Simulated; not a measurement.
**SrAg3BRu: from a guess to a relaxed structure**

Aim: relax a trial structure of SrAg3BRu and see where it ends.

Program: an electronic-structure code. Level of theory: DFT PBE, scalar-relativistic, plane waves, PAW. These are calculated values, not measurements.

## 1. The system as given

The structure is trigonal, space group P3m1 (No. 156). Conventional cell: a = 3.160 Å, b = 3.160 Å, c = 14.990 Å, α = 90.00°, β = 90.00°, γ = 120.00°. Sr (site symmetry 3m) has 6 Sr at 3.16 Å in its first shell of neighbours. Ag (site symmetry 3m) has 3 B at 2.53 Å in its first shell of neighbours. Around Ag (site symmetry 3m) lie 3 Ru at 2.98 Å and 9 Ag at 3.16 to 3.28 Å. Ag (site symmetry 3m) is surrounded by 9 Ag at 3.16 to 3.28 Å. B (site symmetry 3m) is surrounded by 3 Ru at 2.52 Å and 3 Ag at 2.53 Å. Around Ru (site symmetry 3m) lie 3 B at 2.52 Å.

Coordinates:

```xyz
6
Lattice="3.1598 0.0000 0.0000 -1.5799 2.7364 0.0000 0.0000 0.0000 14.9902" Properties=species:S:1:pos:R:3 pbc="T T T"
Sr    0.0000    1.8243   11.7835
Ag    0.0000    0.0000    0.0000
Ag    0.0000    0.0000    5.8450
Ag    1.5799    0.9121    8.5768
B     0.0000    1.8243    1.7485
Ru    1.5799    0.9121    3.4864
```

A structure generator made this guess: close-packed layers stacked ABCACB|A (P3m1, No. 156). Lengths come from tabulated atomic sizes and are only a guess.

## 2. A first look at the guess

File input.yaml:

```yaml
crystal:
  lattice:
    - [3.15977795, 0.0, 0.0]
    - [-1.57988897, 2.73644797, 0.0]
    - [0.0, 0.0, 14.99021365]
  atoms:
    - { symbol: Sr, position: [0.33333333, 0.66666667, 0.78608079] }
    - { symbol: Ag, position: [0.0, 0.0, 0.0] }
    - { symbol: Ag, position: [0.0, 0.0, 0.38991779] }
    - { symbol: Ag, position: [0.66666667, 0.33333333, 0.57216158] }
    - { symbol: B, position: [0.33333333, 0.66666667, 0.11664288] }
    - { symbol: Ru, position: [0.66666667, 0.33333333, 0.23257704] }
basis:
  ecutwfc: 420
kpoints:
  mp_grid: { grid: [6, 6, 1] }
hamiltonian:
  xc: pbe
scf:
  occupations: { method: gaussian, width: 0.1 }
  lower_state_search: "off"
output:
  forces: true
  stress: true
  eigenvalues: true
```

Command:

```bash
dft run input.yaml --threads 1 --pin off --max-ram 2560MiB --backend cpu --events-out ev --progress --plain --runs-dir out
```

Standard output (excerpt; [...] marks lines left out):

```text
[...]
SCF converged after 10 iterations
Free energy (F): -32345.353530 eV
[...]
E sigma→0 (E₀):  -32345.336841 eV
Entropy (-TS):   -0.033380 eV (-5.563 meV/atom)
Fermi energy:    11.198297 eV
[...]
--- Forces (eV/Å), atoms counted from 1 ---
  atom   1  Sr    -0.00000000    -0.00000000    -0.15189001
  atom   2  Ag     0.00000000    -0.00000000     0.57762754
  atom   3  Ag     0.00000000    -0.00000000     0.00661857
  atom   4  Ag     0.00000000    -0.00000000     0.09303568
  atom   5  B      0.00000000    -0.00000000     2.62710121
  atom   6  Ru    -0.00000000    -0.00000000    -3.15264071
[...]
--- Stress (GPa, compression-positive) ---
       -8.845692       0.000000      -0.000000
        0.000000      -8.845692       0.000000
       -0.000000       0.000000     -18.013675
  P = ⅓ Tr σ = -11.9017 GPa (-119.017 kbar)
--- Band table (eV; the first three rows and the last of 7) ---
[...]
```

Wall time 9.1 s (1 thread of Intel Xeon at 2.50GHz (Skylake/Cascade Lake), shared host); peak memory 0.4 GiB.

From the probe: pressure -11.9 GPa, largest force 3.15 eV/Å, gap on this mesh none (metal). A cheap, loose relaxation comes first.

## 3. A loose first relaxation

input.yaml, as its differences from that of step 2:

```diff
@@ -25 +25,6 @@
   eigenvalues: true
+relax:
+  adjacent_minimum: "off"
+  f_tol: 0.04
+  max_steps: 70
+  cell: { stress_tol: 0.4 }
```

Command:

```bash
dft run input.yaml --threads 1 --pin off --max-ram 2560MiB --backend cpu --events-out ev --progress --plain --runs-dir out
```

Standard output:

```text
Warning: RAYON_NUM_THREADS=1 ignored (pool sized by the plan → 1); use --threads N
Engine: dft, x86_64-unknown-linux-gnu
Pseudopotentials: kind: paw
Pseudopotential: Sr, paw, valence charge 10, recommended cutoff 420 eV (normal), Sr.paw
Pseudopotential: Ag, paw, valence charge 19, recommended cutoff 420 eV (normal), Ag.paw
Pseudopotential: B, paw, valence charge 3, recommended cutoff 420 eV (normal), B.paw
Pseudopotential: Ru, paw, valence charge 16, recommended cutoff 420 eV (normal), Ru.paw
Functional definition: PBE
  parameter kappa = 0.804
  parameter beta = 0.06672455060314922
  exchange = pbe_x(kappa = kappa, mu = beta*pi^2/3)
  correlation = pbe_c(beta = beta)
Crystal: 6 atoms, lattice volume = 129.614 Å³
Basis set: ecut = 420 eV, 2511 PW (Γ), exchange–correlation on 48×48×216 points (8 copies of the dense FFT grid, shifted against one another)
Bands: 52, of which v1, the nominal top of the filled ones, is band 43 counted from 1 (42 counted from 0)
Symmetry: 6 space group operations
Space group: P3m1 (ITA 156), of the structure as read, at distance tolerance 5.1e-5 Å
k-points: 7 of 36 (time reversal used)
Non-local potential: Sr, projectors of the file, l = 0: 3, l = 1: 2, l = 2: 2
Non-local potential: Ag, projectors of the file, l = 0: 3, l = 1: 2, l = 2: 2, l = 3: 1
Non-local potential: B, projectors of the file, l = 0: 2, l = 1: 2, l = 2: 1
Non-local potential: Ru, projectors of the file, l = 0: 3, l = 1: 2, l = 2: 2, l = 3: 1
PAW form: soft (Blöchl's): semilocal exchange-correlation on the pseudo side does not see the compensation charge
PAW one-centre angular grid: Sr, 110 points (default); XC on 64 Gauss nodes
PAW one-centre angular grid: Ag, 590 points (default); XC on 64 Gauss nodes
PAW one-centre angular grid: B, 110 points (default); XC on 64 Gauss nodes
PAW one-centre angular grid: Ru, 590 points (default); XC on 64 Gauss nodes
Initial density: superposition of atomic densities (neutral atoms: chi_scale 0, normalization atom), corrected by the library's trained network
Initial wavefunctions: pseudopotential atomic-orbital guess
Functional: x = pbe(κ = 0.804, μ = 0.2195149727645171), c = pbe(β = 0.06672455060314922)
SCF iter   1: F=—  HF=-32345.511930 eV  |F-HF|=—  |Δ(HF+E_count)|=         —  Δρ=2.57e-2  dr2=1.29e1  ethr=1.77e-3  ⟨swp⟩=9.1  Hψ=1449  notcnv=0
preconditioner: auto → Kerker (q_TF=auto, 2.548 Å⁻¹)  [metal: Δε(μ)=0.097 eV  Ē_g=7.567 eV  σ=0.100 eV  W_gap=0.43  n_scr=42 (ndim 8)  ℏωp=23.5 eV  f_vac=0.000  D(μ)=7.44/eV (n_scr^D=80)]
SCF iter   2: F=—  HF=-32345.380136 eV  |F-HF|=—  |Δ(HF+E_count)|=   1.32e-1  Δρ=9.10e-3  dr2=1.13e0  ethr=1.77e-3  ⟨swp⟩=1.1  Hψ=421  notcnv=0
SCF iter   3: F=—  HF=-32345.357540 eV  |F-HF|=—  |Δ(HF+E_count)|=   2.26e-2  Δρ=2.51e-3  dr2=1.13e-1  ethr=1.32e-3  ⟨swp⟩=1.0  Hψ=349  notcnv=0
SCF iter   4: F=—  HF=-32345.354556 eV  |F-HF|=—  |Δ(HF+E_count)|=   2.98e-3  Δρ=1.17e-3  dr2=1.25e-2  ethr=1.32e-4  ⟨swp⟩=1.0  Hψ=349  notcnv=0  defer=1
SCF iter   5: F=—  HF=-32345.353563 eV  |F-HF|=—  |Δ(HF+E_count)|=   9.93e-4  Δρ=3.90e-4  dr2=1.14e-3  ethr=1.46e-5  ⟨swp⟩=1.1  Hψ=350  notcnv=0  defer=1
SCF iter   6: F=—  HF=-32345.353507 eV  |F-HF|=—  |Δ(HF+E_count)|=   5.56e-5  Δρ=2.34e-4  dr2=3.27e-4  ethr=1.33e-6  ⟨swp⟩=1.7  Hψ=357  notcnv=0  defer=1
SCF iter   7: F=—  HF=-32345.353503 eV  |F-HF|=—  |Δ(HF+E_count)|=   4.13e-6  Δρ=6.53e-5  dr2=3.35e-5  ethr=3.80e-7  ⟨swp⟩=1.0  Hψ=349  notcnv=0  defer=1
SCF iter   8: F=—  HF=-32345.353530 eV  |F-HF|=—  |Δ(HF+E_count)|=   2.76e-5  Δρ=2.77e-5  dr2=3.51e-6  ethr=3.90e-8  ⟨swp⟩=1.0  Hψ=349  notcnv=0  defer=1
SCF iter   9: F=—  HF=-32345.353530 eV  |F-HF|=—  |Δ(HF+E_count)|=   5.10e-8  Δρ=5.08e-6  dr2=2.76e-7  ethr=4.09e-9  ⟨swp⟩=1.1  Hψ=350  notcnv=0  defer=1
SCF iter  10: F=-32345.353530 eV  HF=-32345.353530 eV  |F-HF|=2.23e-8  |Δ(HF+E_count)|=   6.15e-9  Δρ=1.59e-6  dr2=2.52e-8  ethr=1.16e-10  ⟨swp⟩=11.0  Hψ=1490  notcnv=0
SCF 1 converged in 10 iterations: F = -32345.353530 eV  dr2 = 2.52e-8
relax step   1: F+E_penalty+E_count = -32345.35353040 eV  Δ(F+E_penalty+E_count) = +0.000e0 eV  max|allowed force component| = 3.153e0 eV/Å  Δτ_max = 0.0000 Å  P = -11.902 GPa  Ω = 129.614 Å³  (10 SCF iters, dr2 threshold 1.00e-7 eV, accepted)
[... from here on, the SCF cycles and remarks between the steps are left out ...]
relax step   2: F+E_penalty+E_count = -32347.13317599 eV  Δ(F+E_penalty+E_count) = -1.780e0 eV  max|allowed force component| = 2.245e0 eV/Å  Δτ_max = 0.1950 Å  P = -7.858 GPa  Ω = 118.685 Å³  energy of the carried Pulay correction = +3.338e-3 eV  (11 SCF iters, dr2 threshold 6.00e-7 eV, accepted)
relax step   3: F+E_penalty+E_count = -32347.79377374 eV  Δ(F+E_penalty+E_count) = -6.606e-1 eV  max|allowed force component| = 5.147e-1 eV/Å  Δτ_max = 0.1943 Å  P = +0.370 GPa  Ω = 110.677 Å³  energy of the carried Pulay correction = +5.978e-3 eV  (11 SCF iters, dr2 threshold 6.00e-7 eV, accepted)
relax step   4: F+E_penalty+E_count = -32348.05714086 eV  Δ(F+E_penalty+E_count) = -2.634e-1 eV  max|allowed force component| = 2.938e-1 eV/Å  Δτ_max = 0.0150 Å  P = +0.764 GPa  Ω = 109.570 Å³  energy of the carried Pulay correction = +6.357e-3 eV  (8 SCF iters, dr2 threshold 6.00e-7 eV, accepted)
relax step   5: F+E_penalty+E_count = -32348.30130993 eV  Δ(F+E_penalty+E_count) = -2.442e-1 eV  max|allowed force component| = 3.231e-1 eV/Å  Δτ_max = 0.0889 Å  P = +1.362 GPa  Ω = 111.351 Å³  energy of the carried Pulay correction = +5.749e-3 eV  (9 SCF iters, dr2 threshold 6.00e-7 eV, accepted)
relax step   6: F+E_penalty+E_count = -32348.52125778 eV  Δ(F+E_penalty+E_count) = -2.199e-1 eV  max|allowed force component| = 8.750e-1 eV/Å  Δτ_max = 0.1811 Å  P = +0.344 GPa  Ω = 116.832 Å³  energy of the carried Pulay correction = +3.934e-3 eV  (10 SCF iters, dr2 threshold 6.00e-7 eV, accepted)
relax step   7: F+E_penalty+E_count = -32348.73911067 eV  Δ(F+E_penalty+E_count) = -2.179e-1 eV  max|allowed force component| = 7.170e-1 eV/Å  Δτ_max = 0.1513 Å  P = +0.266 GPa  Ω = 118.483 Å³  energy of the carried Pulay correction = +3.403e-3 eV  (7 SCF iters, dr2 threshold 6.00e-7 eV, accepted)
relax step   8: F+E_penalty+E_count = -32348.81268203 eV  Δ(F+E_penalty+E_count) = -7.357e-2 eV  max|allowed force component| = 6.539e-1 eV/Å  Δτ_max = 0.1937 Å  P = -1.231 GPa  Ω = 118.848 Å³  energy of the carried Pulay correction = +3.286e-3 eV  (7 SCF iters, dr2 threshold 6.00e-7 eV, accepted)
relax step   9: F+E_penalty+E_count = -32348.85318283 eV  Δ(F+E_penalty+E_count) = -4.050e-2 eV  max|allowed force component| = 4.818e-1 eV/Å  Δτ_max = 0.0541 Å  P = -0.578 GPa  Ω = 118.718 Å³  energy of the carried Pulay correction = +3.328e-3 eV  (7 SCF iters, dr2 threshold 6.00e-7 eV, accepted)
relax step  10: F+E_penalty+E_count = -32348.90035973 eV  Δ(F+E_penalty+E_count) = -4.718e-2 eV  max|allowed force component| = 2.312e-1 eV/Å  Δτ_max = 0.2000 Å  P = -0.563 GPa  Ω = 119.542 Å³  energy of the carried Pulay correction = +3.066e-3 eV  (8 SCF iters, dr2 threshold 6.00e-7 eV, accepted)
relax step  11: F+E_penalty+E_count = -32348.90622477 eV  Δ(F+E_penalty+E_count) = -5.865e-3 eV  max|allowed force component| = 1.109e-1 eV/Å  Δτ_max = 0.0628 Å  P = +0.459 GPa  Ω = 118.068 Å³  energy of the carried Pulay correction = +3.536e-3 eV  (8 SCF iters, dr2 threshold 6.00e-7 eV, accepted)
relax step  12: F+E_penalty+E_count = -32348.90817942 eV  Δ(F+E_penalty+E_count) = -1.955e-3 eV  max|allowed force component| = 6.507e-3 eV/Å  Δτ_max = 0.0223 Å  P = -0.039 GPa  Ω = 118.826 Å³  energy of the carried Pulay correction = +3.294e-3 eV  (7 SCF iters, dr2 threshold 6.00e-7 eV, accepted)
relax step  13: F+E_penalty+E_count = -32348.93373520 eV  Δ(F+E_penalty+E_count) = -2.556e-2 eV  max|allowed force component| = 5.942e-3 eV/Å  Δτ_max = 0.0000 Å  P = +0.395 GPa  Ω = 118.826 Å³  stress off target by 6.28e-1 GPa  SCF on the basis re-selected at this cell (its energy is not comparable with the rows above)  (6 SCF iters)
relax step  14: F+E_penalty+E_count = -32348.93662264 eV  Δ(F+E_penalty+E_count) = -2.887e-3 eV  max|allowed force component| = 9.418e-3 eV/Å  Δτ_max = 0.0083 Å  P = +0.054 GPa  Ω = 119.280 Å³  energy of the carried Pulay correction = -2.106e-4 eV  (7 SCF iters, dr2 threshold 6.00e-7 eV, accepted)
relax step  15: F+E_penalty+E_count = -32348.93688977 eV  Δ(F+E_penalty+E_count) = -2.671e-4 eV  max|allowed force component| = 9.436e-3 eV/Å  Δτ_max = 0.0000 Å  P = +0.053 GPa  Ω = 119.280 Å³  stress off target by 8.30e-2 GPa  SCF on the basis re-selected at this cell (its energy is not comparable with the rows above)  (6 SCF iters)
basis re-selected at this cell: Δ(F+E_penalty+E_count) = -2.671e-4 eV, ΔP = -0.001 GPa vs the last step (what re-selecting the basis moved, of the pressure what is left beyond the Pulay correction that the steps carried, after the strain that the cell walked since its last selection, with what the two solves' SCF thresholds leave and, on support functions, any second-order correction that the steps lacked; it is no measure of the basis error at this ecutwfc). The dense FFT grid was sized anew with the basis: this SCF ran on 24×24×72 points, the steps before it on 24×24×75, so part of this shift can come from that change (see relax.cell in the input reference). This SCF's stress stands 8.30e-2 GPa from its target on what of the cell is left free (relax.cell.stress_tol is 4.00e-1 GPa) and its largest allowed force component is 9.44e-3 eV/Å (relax.f_tol is 4.00e-2 eV/Å): within both
SCF converged after 6 iterations
Free energy (F): -32348.936890 eV
Harris-Foulkes:  -32348.936890 eV  (|F-HF|=4.44e-10)
Internal energy: -32348.928237 eV  (E = F + TS)
E sigma→0 (E₀):  -32348.932564 eV
Entropy (-TS):   -0.008652 eV (-1.442 meV/atom)
Fermi energy:    12.583125 eV
--- Per-component energies (eV) ---
  E_band       = -1198.361836
  E_kinetic    = 2387.904883
  E_local      = -13175.303115  (includes V_loc(G=0)·N_el)
  E_nonlocal   = 800.613187
  E_hartree    = 5715.473370
  E_xc         = -947.800406
  E_vxc        = -1140.196735  (∫ρ·V_xc dr)
  E_paw        = -17941.543088  (= ΣΔE_a)
  E_vpaw       = -1502.326811  (= ΣTr[D̂ρ^β])
  E_aug_tail   = 0.000762  (compensation charges beyond the density's cutoff)
  E_ewald      = -9188.273831
  E_smearing   = -0.008652  (= −TS)
  E_closure    = -0.000000  (closes the sum)
  Σ components = -32348.936890   (vs F -32348.936890, Δ=0.00e0)
--- Forces (eV/Å), atoms counted from 1 ---
  atom   1  Sr     0.00000000    -0.00000000    -0.00208237
  atom   2  Ag     0.00000000     0.00000000     0.00232026
  atom   3  Ag     0.00000000     0.00000000     0.00944066
  atom   4  Ag     0.00000000    -0.00000000    -0.00676076
  atom   5  B      0.00000000     0.00000000    -0.00497872
  atom   6  Ru     0.00000000    -0.00000000     0.00208956
  max |Σ_I F_I| component: 2.86e-5 eV/Å
--- Stress (GPa, compression-positive) ---
        0.083021       0.000000      -0.000000
        0.000000       0.083021      -0.000000
       -0.000000      -0.000000      -0.006815
  P = ⅓ Tr σ = 0.0531 GPa (0.531 kbar)
--- Band table (eV; the first three rows and the last of 7) ---
  k-point 0: bands = ["-79.1926", "-79.1298", "-78.9266", "-59.2025", "-42.7397", "-42.6773", "-42.6357", "-42.6357", "-42.5623", "-42.5623", "-42.4277", "-42.3928", "-42.3928", "-29.3544", "-29.3544", "-29.0431", "-23.0580", "-5.0870", "-4.7803", "-4.7803", "4.0674", "7.3551", "7.5495", "7.6072", "7.6072", "7.7092", "8.0696", "8.0696", "8.1208", "8.1208", "8.3379", "8.3379", "8.4428", "8.8985", "8.8985", "9.0280", "9.1238", "9.1238", "10.0483", "10.0483", "10.9959", "11.8560", "12.4927", "12.4927", "13.7231", "14.9045", "15.9471", "15.9471", "18.4205", "18.4205", "19.3089", "20.3485"]
[... 3 lines left out ...]
--- Relaxed structure (13 steps of the walk, 13 accepted, 2 SCFs on fresh bases) ---
  F+E_penalty+E_count = -32348.93688977 eV   max|allowed force component| = 9.436e-3 eV/Å   (the final SCF, on the basis selected at the relaxed cell)
  cell:  # Å, volume = 119.2805 Å³
    - [3.5852153145350414, -3.275427919666898e-9, -5.793968756706275e-17]
    - [-1.7926076544309169, 3.1048875420620763, 2.851315768899731e-17]
    - [-2.748700415002472e-16, -2.5017181067024003e-18, 10.715395861696848]
  atoms:
    - { symbol: Sr, position: [0.3333333333333333, 0.6666666666666667, 0.7823349712370488] }
    - { symbol: Ag, position: [7.014835525929882e-18, 7.400134254764561e-27, 0.013318521118941717] }
    - { symbol: Ag, position: [-9.68735266873832e-18, -1.021944535254736e-26, 0.3715251690143319] }
    - { symbol: Ag, position: [0.6666666666666665, 0.3333333333333334, 0.5508412586185257] }
    - { symbol: B, position: [0.33333333333333337, 0.6666666666666667, 0.18631794690636677] }
    - { symbol: Ru, position: [0.6666666666666666, 0.3333333333333334, 0.19304221310478473] }
```

Wall time 2.5 min (1 thread of Intel Xeon at 2.50GHz (Skylake/Cascade Lake), shared host); peak memory 0.43 GiB.

Step by step:

| step | energy from step 1 (eV/cell) | largest force component (eV/Å) | pressure (GPa) | volume (Å³) |
| --- | --- | --- | --- | --- |
| 1 | 0.0000 | 3.1526 | -11.90 | 129.61 |
| 2 | -1.7796 | 2.2454 | -7.86 | 118.68 |
| 3 | -2.4402 | 0.5147 | 0.37 | 110.68 |
| 4 | -2.7036 | 0.2938 | 0.76 | 109.57 |
| 5 | -2.9478 | 0.3231 | 1.36 | 111.35 |
| 6 | -3.1677 | 0.8750 | 0.34 | 116.83 |
| 7 | -3.3856 | 0.7170 | 0.27 | 118.48 |
| 8 | -3.4592 | 0.6539 | -1.23 | 118.85 |
| 9 | -3.4997 | 0.4818 | -0.58 | 118.72 |
| 10 | -3.5468 | 0.2312 | -0.56 | 119.54 |
| 11 | -3.5527 | 0.1109 | 0.46 | 118.07 |
| 12 | -3.5546 | 0.0065 | -0.04 | 118.83 |
| 13 | -3.5802 | 0.0059 | 0.39 | 118.83 |
| 14 | -3.5831 | 0.0094 | 0.05 | 119.28 |
| 15 | -3.5834 | 0.0094 | 0.05 | 119.28 |

Step 1 is the start. Steps 13, 15 each repeat the geometry before them on a plane-wave basis chosen anew, so the energy can jump there without any move.

|  | before | after | change |
| --- | --- | --- | --- |
| a (Å) | 3.160 | 3.585 | +13.5 % |
| b (Å) | 3.160 | 3.585 | +13.5 % |
| c (Å) | 14.990 | 10.715 | -28.5 % |
| volume (Å³/atom) | 21.60 | 19.88 | -8.0 % |
| shortest distance (Å) | 2.520 | 2.071 | -17.8 % |
| space group (0.01 Å) | P3m1 | P3m1 | same |

Forces and stress were held to the start's 6 operations: a distortion of lower symmetry was not tested.

## 4. Another rough relaxation

The end of the coarse run is made exact in the group found at a tolerance of 0.06 Å and reduced to its primitive cell.

File input.yaml:

```yaml
crystal:
  lattice:
    - [3.5852153145, 0.0, 0.0]
    - [-1.7926076573, 3.1048875404, 0.0]
    - [0.0, 0.0, 10.7153958617]
  atoms:
    - { symbol: Sr, position: [0.3333333333, 0.6666666667, 0.7823349712] }
    - { symbol: Ag, position: [0.0, 0.0, 0.0133185211] }
    - { symbol: Ag, position: [0.0, 0.0, 0.371525169] }
    - { symbol: Ag, position: [0.6666666667, 0.3333333333, 0.5508412586] }
    - { symbol: B, position: [0.3333333333, 0.6666666667, 0.1863179469] }
    - { symbol: Ru, position: [0.6666666667, 0.3333333333, 0.1930422131] }
basis:
  ecutwfc: 420
kpoints:
  mp_grid: { grid: [6, 6, 2] }
hamiltonian:
  xc: pbe
scf:
  occupations: { method: gaussian, width: 0.1 }
  lower_state_search: "off"
output:
  forces: true
  stress: true
  eigenvalues: true
relax:
  adjacent_minimum: "off"
  f_tol: 0.04
  max_steps: 70
  cell: { stress_tol: 0.4 }
```

Command:

```bash
dft run input.yaml --threads 1 --pin off --max-ram 2560MiB --backend cpu --events-out ev --progress --plain --runs-dir out
```

Standard output (excerpt; [...] marks lines left out):

```text
Warning: RAYON_NUM_THREADS=1 ignored (pool sized by the plan → 1); use --threads N
[...]
Pseudopotentials: kind: paw
Pseudopotential: Sr, paw, valence charge 10, recommended cutoff 420 eV (normal), Sr.paw
Pseudopotential: Ag, paw, valence charge 19, recommended cutoff 420 eV (normal), Ag.paw
Pseudopotential: B, paw, valence charge 3, recommended cutoff 420 eV (normal), B.paw
Pseudopotential: Ru, paw, valence charge 16, recommended cutoff 420 eV (normal), Ru.paw
Functional definition: PBE
[...]
Crystal: 6 atoms, lattice volume = 119.280 Å³
Basis set: ecut = 420 eV, 2273 PW (Γ), exchange–correlation on 48×48×144 points (8 copies of the dense FFT grid, shifted against one another)
Bands: 52, of which v1, the nominal top of the filled ones, is band 43 counted from 1 (42 counted from 0)
Symmetry: 6 space group operations
Space group: P3m1 (ITA 156), of the structure as read, at distance tolerance 4.9e-5 Å
[...]
--- Relaxed structure (2 steps of the walk, 2 accepted, 1 SCFs on fresh bases) ---
  F+E_penalty+E_count = -32348.74922481 eV   max|allowed force component| = 3.949e-2 eV/Å   (the final SCF, on the basis selected at the relaxed cell)
  cell:  # Å, volume = 119.7882 Å³
    - [3.5817915172795125, 2.8839991557238985e-11, -1.0954247236628485e-18]
    - [-1.7908957586647325, 3.101922445009247, 2.4325933067567555e-20]
    - [-3.273976183021605e-18, -1.8062788748254995e-18, 10.781592303422412]
  atoms:
    - { symbol: Sr, position: [0.33333333333333337, 0.6666666666666666, 0.7811763899387241] }
    - { symbol: Ag, position: [1.4280821318634693e-19, 7.140410659217528e-20, 0.012672954225737576] }
    - { symbol: Ag, position: [-2.555516010100535e-19, -1.2777580050324353e-19, 0.37268039421146276] }
    - { symbol: Ag, position: [0.6666666666666667, 0.3333333333333333, 0.5516360653104196] }
    - { symbol: B, position: [0.33333333333333337, 0.6666666666666666, 0.18613434508964813] }
    - { symbol: Ru, position: [0.6666666666666667, 0.3333333333333333, 0.1930799311240077] }
```

Wall time 45 s (1 thread of Intel Xeon at 2.50GHz (Skylake/Cascade Lake), shared host); peak memory 0.43 GiB.

Step by step:

| step | E - E(step 1) (eV/cell) | largest force component (eV/Å) | pressure (GPa) | volume (Å³) |
| --- | --- | --- | --- | --- |
| 1 | 0.0000 | 0.0405 | 0.16 | 119.28 |
| 2 | -0.0019 | 0.0395 | -0.23 | 119.79 |
| 3 | -0.0020 | 0.0395 | -0.23 | 119.79 |

Step 1 is the start. Step 3 repeats the geometry before it on a plane-wave basis chosen anew for that cell, so its energy need not be comparable with the rows above.

|  | before | after | change |
| --- | --- | --- | --- |
| a (Å) | 3.585 | 3.582 | -0.1 % |
| b (Å) | 3.585 | 3.582 | -0.1 % |
| c (Å) | 10.715 | 10.782 | +0.6 % |
| volume (Å³/atom) | 19.88 | 19.96 | +0.4 % |
| shortest distance (Å) | 2.071 | 2.069 | -0.1 % |
| space group (0.01 Å) | P3m1 | P3m1 | same |

Forces and stress were held to the start's 6 operations: a distortion of lower symmetry was not tested.

(Continued in part 2 of 2.)
